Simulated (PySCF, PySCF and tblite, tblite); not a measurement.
# C₆H₁₂O: conformers and averaged spectra, part 2 of 3

PySCF and tblite. Atoms count from 0. Earlier steps stand in the parts before.

### Step 7. Shieldings, conformer 2: WP04/pcSseg-1 in chloroform

The job: settings as JSON, then the geometry in Å.

```
{"job": {"xc": "WP04", "basis": "pcSseg-1", "solvent": "chloroform", "kind": "nmr", "pop": false}, "charge": 0, "multiplicity": 1}
C      1.943158    -0.657657    -0.890098
O      1.913403     0.077643     0.291627
C      0.646806     0.396555     0.824394
C     -0.167500     1.383831    -0.048002
C     -1.581489     0.805158    -0.144552
C     -1.364811    -0.703830    -0.039124
C     -0.292667    -0.810954     1.042486
H      1.440227    -0.147674    -1.735547
H      1.488655    -1.661894    -0.784556
H      3.000095    -0.793333    -1.162414
H      0.894031     0.854810     1.793008
H      0.293878     1.436839    -1.046843
H     -0.144551     2.406088     0.356736
H     -2.112441     1.110747    -1.059263
H     -2.191400     1.146432     0.709729
H     -0.986852    -1.096432    -0.998892
H     -2.283228    -1.261792     0.198913
H      0.260676    -1.761965     1.052690
H     -0.765796    -0.713323     2.032976
```

Log:

```text
coarse grid: 15048 points
cycle   1  E = -318.4386663445  dE =  5.951e-01  |g| = 9.358e-01  |ddm| = 3.792e+00
cycle   2  E = -318.2315290247  dE =  2.071e-01  |g| = 1.380e+00  |ddm| = 2.019e+00
cycle   3  E = -318.6143282758  dE = -3.828e-01  |g| = 1.509e-01  |ddm| = 1.442e+00
cycle   4  E = -318.6176914832  dE = -3.363e-03  |g| = 6.770e-02  |ddm| = 1.342e-01
cycle   5  E = -318.6186936975  dE = -1.002e-03  |g| = 1.206e-02  |ddm| = 5.827e-02
cycle   6  E = -318.6187228731  dE = -2.918e-05  |g| = 2.720e-03  |ddm| = 1.204e-02
cycle   7  E = -318.6187244996  dE = -1.627e-06  |g| = 6.967e-04  |ddm| = 2.347e-03
final grid: 142920 points
cycle   8  E = -318.7005890702  dE = -7.926e-05  |g| = 1.193e-02  |ddm| = 4.139e-02
cycle   9  E = -318.7005489663  dE =  4.010e-05  |g| = 1.870e-02  |ddm| = 2.004e-02
cycle  10  E = -318.7006192968  dE = -7.033e-05  |g| = 1.599e-03  |ddm| = 1.247e-02
cycle  11  E = -318.7006197909  dE = -4.940e-07  |g| = 3.776e-04  |ddm| = 1.549e-03
cycle  12  E = -318.7006198188  dE = -2.793e-08  |g| = 7.726e-05  |ddm| = 3.706e-04
cycle  13  E = -318.7006198199  dE = -1.051e-09  |g| = 3.145e-05  |ddm| = 8.036e-05
cycle  14  E = -318.7006198201  dE = -2.373e-10  |g| = 3.027e-06  |ddm| = 2.352e-05
converged SCF energy = -318.7006198201

GIAO shielding tensors (ppm)
atom      isotropic    diamagn.    paramagn.     s11        s22        s33       span
  0 C      122.721     246.422    -123.701     99.100    102.870    166.192     67.092
  1 O      286.770     397.614    -110.844    236.895    279.792    343.622    106.726
  2 C       89.828     248.525    -158.697     55.448     88.597    125.439     69.991
  3 C      142.276     251.637    -109.361    111.213    152.645    162.970     51.757
  4 C      141.179     250.281    -109.102    116.572    149.703    157.262     40.690
  5 C      141.309     250.306    -108.996    121.650    149.701    152.577     30.927
  6 C      138.856     251.805    -112.949    113.517    147.463    155.587     42.071
  7 H       28.507      31.878      -3.372     24.820     27.416     33.284      8.464
  8 H       28.610      31.540      -2.929     24.705     27.490     33.635      8.929
  9 H       28.492      27.964       0.528     24.326     26.302     34.847     10.521
 10 H       27.429      31.401      -3.972     24.039     26.937     31.312      7.274
 11 H       29.746      33.006      -3.260     25.715     29.361     34.162      8.447
 12 H       29.916      30.349      -0.433     25.622     27.935     36.192     10.570
 13 H       29.903      29.841       0.062     25.907     27.272     36.530     10.624
 14 H       30.414      30.394       0.020     26.199     28.097     36.945     10.746
 15 H       30.258      33.183      -2.925     27.114     28.677     34.982      7.868
 16 H       30.108      29.714       0.394     25.971     27.288     37.065     11.095
 17 H       29.659      32.011      -2.352     26.061     28.257     34.659      8.598
 18 H       30.187      31.323      -1.137     25.705     28.298     36.557     10.852
```

Wall time 25 s (1 thread of Arm Neoverse V1, shared host); peak memory 1.2 GiB.

Key values: HOMO -8.27 eV, LUMO -0.08 eV; dipole 1.72 D.

### Step 8. Single-point energy, conformer 2: B3LYP/def2-TZVP in chloroform

Changed since step 7:

```diff
@@ -1,2 +1,2 @@
-{"job": {"xc": "WP04", "basis": "pcSseg-1", "solvent": "chloroform", "kind": "nmr", "pop": false}, "charge": 0, "multiplicity": 1}
+{"job": {"xc": "B3LYP", "basis": "def2-TZVP", "solvent": "chloroform", "kind": "sp"}, "charge": 0, "multiplicity": 1}
 C      1.943158    -0.657657    -0.890098
```

Log:

```text
coarse grid: 15048 points
cycle   1  E = -311.1025154528  dE =  6.854e-01  |g| = 6.846e-01  |ddm| = 3.043e+00
cycle   2  E = -310.9975334298  dE =  1.050e-01  |g| = 1.016e+00  |ddm| = 2.598e+00
cycle   3  E = -311.1974581853  dE = -1.999e-01  |g| = 1.058e-01  |ddm| = 2.008e+00
cycle   4  E = -311.1990004554  dE = -1.542e-03  |g| = 5.183e-02  |ddm| = 1.185e-01
cycle   5  E = -311.1995643202  dE = -5.639e-04  |g| = 1.106e-02  |ddm| = 4.484e-02
cycle   6  E = -311.1995899595  dE = -2.564e-05  |g| = 2.183e-03  |ddm| = 1.020e-02
cycle   7  E = -311.1995909841  dE = -1.025e-06  |g| = 5.642e-04  |ddm| = 1.866e-03
final grid: 142920 points
cycle   8  E = -311.1935502677  dE = -1.047e-04  |g| = 7.838e-03  |ddm| = 1.136e-01
cycle   9  E = -311.1935377122  dE =  1.256e-05  |g| = 1.101e-02  |ddm| = 1.379e-02
cycle  10  E = -311.1935640268  dE = -2.631e-05  |g| = 1.168e-03  |ddm| = 7.635e-03
cycle  11  E = -311.1935642425  dE = -2.157e-07  |g| = 4.463e-04  |ddm| = 1.746e-03
cycle  12  E = -311.1935642794  dE = -3.685e-08  |g| = 9.817e-05  |ddm| = 6.581e-04
cycle  13  E = -311.1935642812  dE = -1.838e-09  |g| = 2.654e-05  |ddm| = 1.059e-04
cycle  14  E = -311.1935642814  dE = -1.569e-10  |g| = 3.965e-06  |ddm| = 2.152e-05
converged SCF energy = -311.1935642814
```

Run time: 27 s. Hardware: 1 thread of Arm Neoverse V1, shared host; peak memory 1.2 GiB.

In short: HOMO -6.89 eV, LUMO 0.92 eV; dipole 1.58 D.

### Step 9. Couplings, conformer 1: B3LYP/pcSseg-1+pcJ-1

The job: settings as JSON, then the geometry in Å.

```
{"job": {"xc": "B3LYP", "basis": {"default": "pcSseg-1", "H": "pcJ-1"}, "nuclei": ["H", "F", "P", "Si", "B"], "kind": "j"}, "charge": 0, "multiplicity": 1}
C      2.188988    -0.886103    -1.042537
O      0.939485    -0.283457    -1.158100
C      0.557568     0.498283    -0.046624
C     -0.674654     1.317787    -0.463681
C     -1.894479     0.636267     0.188442
C     -1.367378    -0.707877     0.695163
C      0.059310    -0.371184     1.113089
H      2.992411    -0.140045    -0.877984
H      2.393813    -1.415986    -1.983275
H      2.241990    -1.622451    -0.217316
H      1.409442     1.141024     0.251754
H     -0.722662     1.304045    -1.561744
H     -0.578440     2.369145    -0.154099
H     -2.744554     0.532012    -0.502628
H     -2.251137     1.235256     1.042342
H     -1.335149    -1.437350    -0.130022
H     -1.976156    -1.140936     1.502876
H      0.697959    -1.248369     1.297767
H      0.053840     0.229191     2.039114
```

Log:

```text
coarse grid: 15048 points
cycle   1  E = -310.8938103114  dE =  6.912e-01  |g| = 6.804e-01  |ddm| = 3.247e+00
cycle   2  E = -310.7657741184  dE =  1.280e-01  |g| = 1.058e+00  |ddm| = 1.672e+00
cycle   3  E = -310.9900095344  dE = -2.242e-01  |g| = 1.045e-01  |ddm| = 1.175e+00
cycle   4  E = -310.9916090986  dE = -1.600e-03  |g| = 4.958e-02  |ddm| = 1.061e-01
cycle   5  E = -310.9921437542  dE = -5.347e-04  |g| = 9.045e-03  |ddm| = 4.510e-02
cycle   6  E = -310.9921591726  dE = -1.542e-05  |g| = 2.962e-03  |ddm| = 9.967e-03
cycle   7  E = -310.9921611306  dE = -1.958e-06  |g| = 3.466e-04  |ddm| = 2.356e-03
final grid: 142920 points
cycle   8  E = -311.0617117117  dE = -6.009e-05  |g| = 6.886e-03  |ddm| = 3.069e-02
cycle   9  E = -311.0617024061  dE =  9.306e-06  |g| = 9.513e-03  |ddm| = 1.235e-02
cycle  10  E = -311.0617227778  dE = -2.037e-05  |g| = 8.479e-04  |ddm| = 7.275e-03
cycle  11  E = -311.0617228973  dE = -1.195e-07  |g| = 3.415e-04  |ddm| = 1.004e-03
cycle  12  E = -311.0617229191  dE = -2.173e-08  |g| = 7.477e-05  |ddm| = 3.422e-04
cycle  13  E = -311.0617229200  dE = -9.779e-10  |g| = 2.578e-05  |ddm| = 7.638e-05
converged SCF energy = -311.0617229200

Indirect spin-spin couplings (Hz)
  i      j    bonds     total        FC       PSO       DSO        SD
  7 H    8 H    2    -12.677   -12.434     2.147    -2.389         -
  7 H    9 H    2     -9.145    -8.981     1.962    -2.126         -
  7 H   10 H    4      0.422     0.126    -1.660     1.956         -
  7 H   11 H    5     -0.258    -0.098     0.578    -0.737         -
  7 H   12 H    5     -0.225    -0.115     0.476    -0.586         -
  7 H   13 H    6     -0.171     0.003     0.913    -1.086         -
  7 H   15 H    6     -0.165     0.009     0.870    -1.044         -
  7 H   16 H    6     -0.183    -0.005     0.992    -1.170         -
  7 H   17 H    5     -0.155    -0.091     0.123    -0.186         -
  7 H   18 H    5     -0.193    -0.069     0.558    -0.681         -
  8 H    9 H    2    -12.578   -12.362     2.088    -2.304         -
  8 H   10 H    4     -0.644    -0.336     1.435    -1.742         -
  8 H   12 H    5     -0.209    -0.010     1.073    -1.273         -
  8 H   14 H    6     -0.194    -0.014     0.991    -1.171         -
  8 H   16 H    6     -0.198    -0.031     0.848    -1.015         -
  8 H   17 H    5     -0.272    -0.127     0.605    -0.750         -
  9 H   10 H    4      0.658     0.755     0.180    -0.276         -
  9 H   11 H    5     -0.341    -0.113     1.118    -1.347         -
  9 H   12 H    5     -0.344    -0.142     1.077    -1.279         -
  9 H   17 H    5     -0.176    -0.670    -2.609     3.103         -
 10 H   11 H    3      0.695     0.921     1.133    -1.358         -
 10 H   12 H    3      7.819     7.732    -0.606     0.693         -
 10 H   13 H    4     -0.761    -0.492     1.609    -1.878         -
 10 H   14 H    4     -0.293    -0.113     0.771    -0.950         -
 10 H   15 H    4     -0.839    -0.528     1.559    -1.870         -
 10 H   16 H    4      0.572     0.822     1.538    -1.788         -
 10 H   17 H    3      0.422     0.556     0.583    -0.716         -
 10 H   18 H    3      4.698     4.631    -0.391     0.457         -
 11 H   12 H    2    -16.088   -16.104     1.884    -1.868         -
 11 H   13 H    3     11.256    11.211    -0.364     0.409         -
 11 H   14 H    3      9.345     9.674     1.863    -2.192         -
 11 H   15 H    4     -0.355    -0.298    -0.094     0.036         -
 11 H   16 H    4     -1.025    -0.761     1.554    -1.818         -
 11 H   17 H    4      1.682     1.973     1.495    -1.786         -
 12 H   13 H    3      1.986     2.255     1.300    -1.569         -
 12 H   14 H    3     13.247    13.197    -0.478     0.528         -
 12 H   15 H    4     -0.835    -0.547     1.618    -1.906         -
 12 H   16 H    4      0.398     0.641     1.384    -1.627         -
 12 H   17 H    4     -0.853    -0.573     1.535    -1.816         -
 12 H   18 H    4      0.187     0.243    -0.095     0.039         -
 13 H   14 H    2    -14.136   -14.118     2.000    -2.018         -
 13 H   15 H    3      8.288     8.303    -0.144     0.129         -
 13 H   16 H    3      0.350     0.555     0.850    -1.054         -
 13 H   17 H    4      1.358     1.604     1.574    -1.820         -
 13 H   18 H    4     -0.543    -0.272     1.508    -1.780         -
 14 H   15 H    3     14.054    14.437     2.173    -2.555         -
 14 H   16 H    3      7.551     7.576    -0.084     0.059         -
 14 H   17 H    4     -0.770    -0.515     1.405    -1.660         -
 14 H   18 H    4     -0.168    -0.261    -0.876     0.969         -
 15 H   16 H    2    -13.113   -13.098     1.970    -1.985         -
 15 H   17 H    3      5.884     5.900    -0.081     0.065         -
 15 H   18 H    3     15.239    15.630     2.224    -2.616         -
 16 H   17 H    3      0.640     0.784     0.600    -0.743         -
 16 H   18 H    3      6.353     6.413     0.107    -0.167         -
 17 H   18 H    2    -14.408   -14.464     1.814    -1.758         -
```

Wall time 47 s (1 thread of Arm Neoverse V1, shared host); peak memory 1.2 GiB.

In short: HOMO -6.97 eV, LUMO 1.02 eV; dipole 1.11 D.

### Step 10. Couplings, conformer 2: B3LYP/pcSseg-1+pcJ-1

The job: settings as JSON, then the geometry in Å.

```
{"job": {"xc": "B3LYP", "basis": {"default": "pcSseg-1", "H": "pcJ-1"}, "nuclei": ["H", "F", "P", "Si", "B"], "kind": "j"}, "charge": 0, "multiplicity": 1}
C      1.943158    -0.657657    -0.890098
O      1.913403     0.077643     0.291627
C      0.646806     0.396555     0.824394
C     -0.167500     1.383831    -0.048002
C     -1.581489     0.805158    -0.144552
C     -1.364811    -0.703830    -0.039124
C     -0.292667    -0.810954     1.042486
H      1.440227    -0.147674    -1.735547
H      1.488655    -1.661894    -0.784556
H      3.000095    -0.793333    -1.162414
H      0.894031     0.854810     1.793008
H      0.293878     1.436839    -1.046843
H     -0.144551     2.406088     0.356736
H     -2.112441     1.110747    -1.059263
H     -2.191400     1.146432     0.709729
H     -0.986852    -1.096432    -0.998892
H     -2.283228    -1.261792     0.198913
H      0.260676    -1.761965     1.052690
H     -0.765796    -0.713323     2.032976
```

Log:

```text
coarse grid: 15048 points
cycle   1  E = -310.8909412453  dE =  6.826e-01  |g| = 6.703e-01  |ddm| = 3.243e+00
cycle   2  E = -310.7937982901  dE =  9.714e-02  |g| = 9.823e-01  |ddm| = 1.581e+00
cycle   3  E = -310.9841493964  dE = -1.904e-01  |g| = 1.016e-01  |ddm| = 1.075e+00
cycle   4  E = -310.9856186142  dE = -1.469e-03  |g| = 4.789e-02  |ddm| = 9.890e-02
cycle   5  E = -310.9861150174  dE = -4.964e-04  |g| = 9.522e-03  |ddm| = 4.608e-02
cycle   6  E = -310.9861331055  dE = -1.809e-05  |g| = 2.252e-03  |ddm| = 1.063e-02
cycle   7  E = -310.9861342532  dE = -1.148e-06  |g| = 4.287e-04  |ddm| = 2.057e-03
final grid: 142920 points
cycle   8  E = -311.0561005387  dE = -5.989e-05  |g| = 7.668e-03  |ddm| = 3.246e-02
cycle   9  E = -311.0560866330  dE =  1.391e-05  |g| = 1.129e-02  |ddm| = 1.353e-02
cycle  10  E = -311.0561135729  dE = -2.694e-05  |g| = 1.035e-03  |ddm| = 8.473e-03
cycle  11  E = -311.0561137662  dE = -1.934e-07  |g| = 3.425e-04  |ddm| = 1.242e-03
cycle  12  E = -311.0561137887  dE = -2.246e-08  |g| = 7.164e-05  |ddm| = 3.605e-04
cycle  13  E = -311.0561137897  dE = -9.670e-10  |g| = 2.188e-05  |ddm| = 8.113e-05
converged SCF energy = -311.0561137897

Indirect spin-spin couplings (Hz)
  i      j    bonds     total        FC       PSO       DSO        SD
  7 H    8 H    2     -8.577    -8.464     1.768    -1.880         -
  7 H    9 H    2    -13.266   -13.079     1.982    -2.169         -
  7 H   10 H    4     -1.077    -0.724     1.609    -1.962         -
  7 H   11 H    5     -0.348    -0.932    -3.039     3.623         -
  7 H   12 H    5     -0.191    -0.085     0.576    -0.682         -
  7 H   13 H    6      0.174     0.158    -0.286     0.303         -
  7 H   14 H    6     -0.173    -0.017     0.857    -1.013         -
  7 H   15 H    6      0.355     0.063    -1.681     1.973         -
  7 H   17 H    5     -0.246    -0.108     0.441    -0.579         -
  7 H   18 H    5     -0.318    -0.077     1.264    -1.505         -
  8 H    9 H    2    -13.009   -12.817     1.995    -2.187         -
  8 H   10 H    4     -0.903    -0.577     1.452    -1.777         -
  8 H   11 H    5     -0.291    -0.195     0.240    -0.336         -
  8 H   12 H    5     -0.304    -0.063     1.293    -1.533         -
  8 H   14 H    6     -0.186    -0.015     0.910    -1.081         -
  8 H   15 H    6      0.340    -0.013    -1.933     2.286         -
  8 H   16 H    6      0.309     0.372     0.301    -0.364         -
  8 H   17 H    5     -0.175    -0.639    -2.486     2.950         -
  8 H   18 H    5     -0.331    -0.191     0.838    -0.978         -
  9 H   10 H    4     -0.567    -0.282     1.629    -1.913         -
  9 H   11 H    5     -0.258    -0.141     0.428    -0.545         -
  9 H   12 H    5     -0.286    -0.063     1.052    -1.275         -
  9 H   17 H    5     -0.201    -0.056     0.550    -0.694         -
  9 H   18 H    5     -0.380    -0.127     1.286    -1.539         -
 10 H   11 H    3      5.718     6.043     1.685    -2.010         -
 10 H   12 H    3     10.050     9.953    -0.623     0.719         -
 10 H   13 H    4     -1.004    -0.745     1.532    -1.791         -
 10 H   14 H    4     -0.280    -0.217     0.060    -0.123         -
 10 H   15 H    4     -0.856    -0.540     1.585    -1.902         -
 10 H   16 H    4      0.314     0.547     1.349    -1.581         -
 10 H   17 H    3      0.714     0.922     1.016    -1.224         -
 10 H   18 H    3     10.561    10.422    -0.793     0.931         -
 11 H   12 H    2    -16.216   -16.293     1.742    -1.665         -
 11 H   13 H    3      9.260     9.241    -0.275     0.294         -
 11 H   14 H    3     14.002    14.361     2.055    -2.415         -
 11 H   15 H    4     -0.220    -0.287    -0.771     0.838         -
 11 H   16 H    4     -0.924    -0.665     1.433    -1.691         -
 11 H   17 H    4      0.597     0.853     1.071    -1.328         -
 11 H   18 H    4     -0.728    -0.431     1.630    -1.927         -
 12 H   13 H    3      0.433     0.640     0.910    -1.117         -
 12 H   14 H    3      9.635     9.643    -0.196     0.188         -
 12 H   15 H    4     -0.731    -0.461     1.512    -1.782         -
 12 H   16 H    4      0.998     1.244     1.532    -1.779         -
 12 H   17 H    4     -0.936    -0.647     1.652    -1.941         -
 12 H   18 H    4     -0.223    -0.046     0.649    -0.826         -
 13 H   14 H    2    -13.967   -13.946     1.979    -2.000         -
 13 H   15 H    3      6.526     6.559    -0.033     0.000         -
 13 H   16 H    3      0.563     0.748     0.736    -0.921         -
 13 H   17 H    4      1.965     2.212     1.566    -1.813         -
 13 H   18 H    4     -0.431    -0.166     1.460    -1.725         -
 14 H   15 H    3     14.664    15.055     2.199    -2.590         -
 14 H   16 H    3      6.713     6.751     0.013    -0.051         -
 14 H   17 H    4     -0.675    -0.417     1.443    -1.701         -
 15 H   16 H    2    -13.652   -13.651     1.906    -1.907         -
 15 H   17 H    3      7.640     7.654    -0.157     0.143         -
 15 H   18 H    3     15.225    15.604     2.157    -2.537         -
 16 H   17 H    3      0.384     0.558     0.739    -0.913         -
 16 H   18 H    3      7.743     7.764    -0.087     0.066         -
 17 H   18 H    2    -16.249   -16.307     1.778    -1.720         -
```

Wall time 47 s (1 thread of Arm Neoverse V1, shared host); peak memory 1.2 GiB.

Key values: HOMO -6.84 eV, LUMO 0.94 eV; dipole 1.32 D.

[end of part 2 of 3]
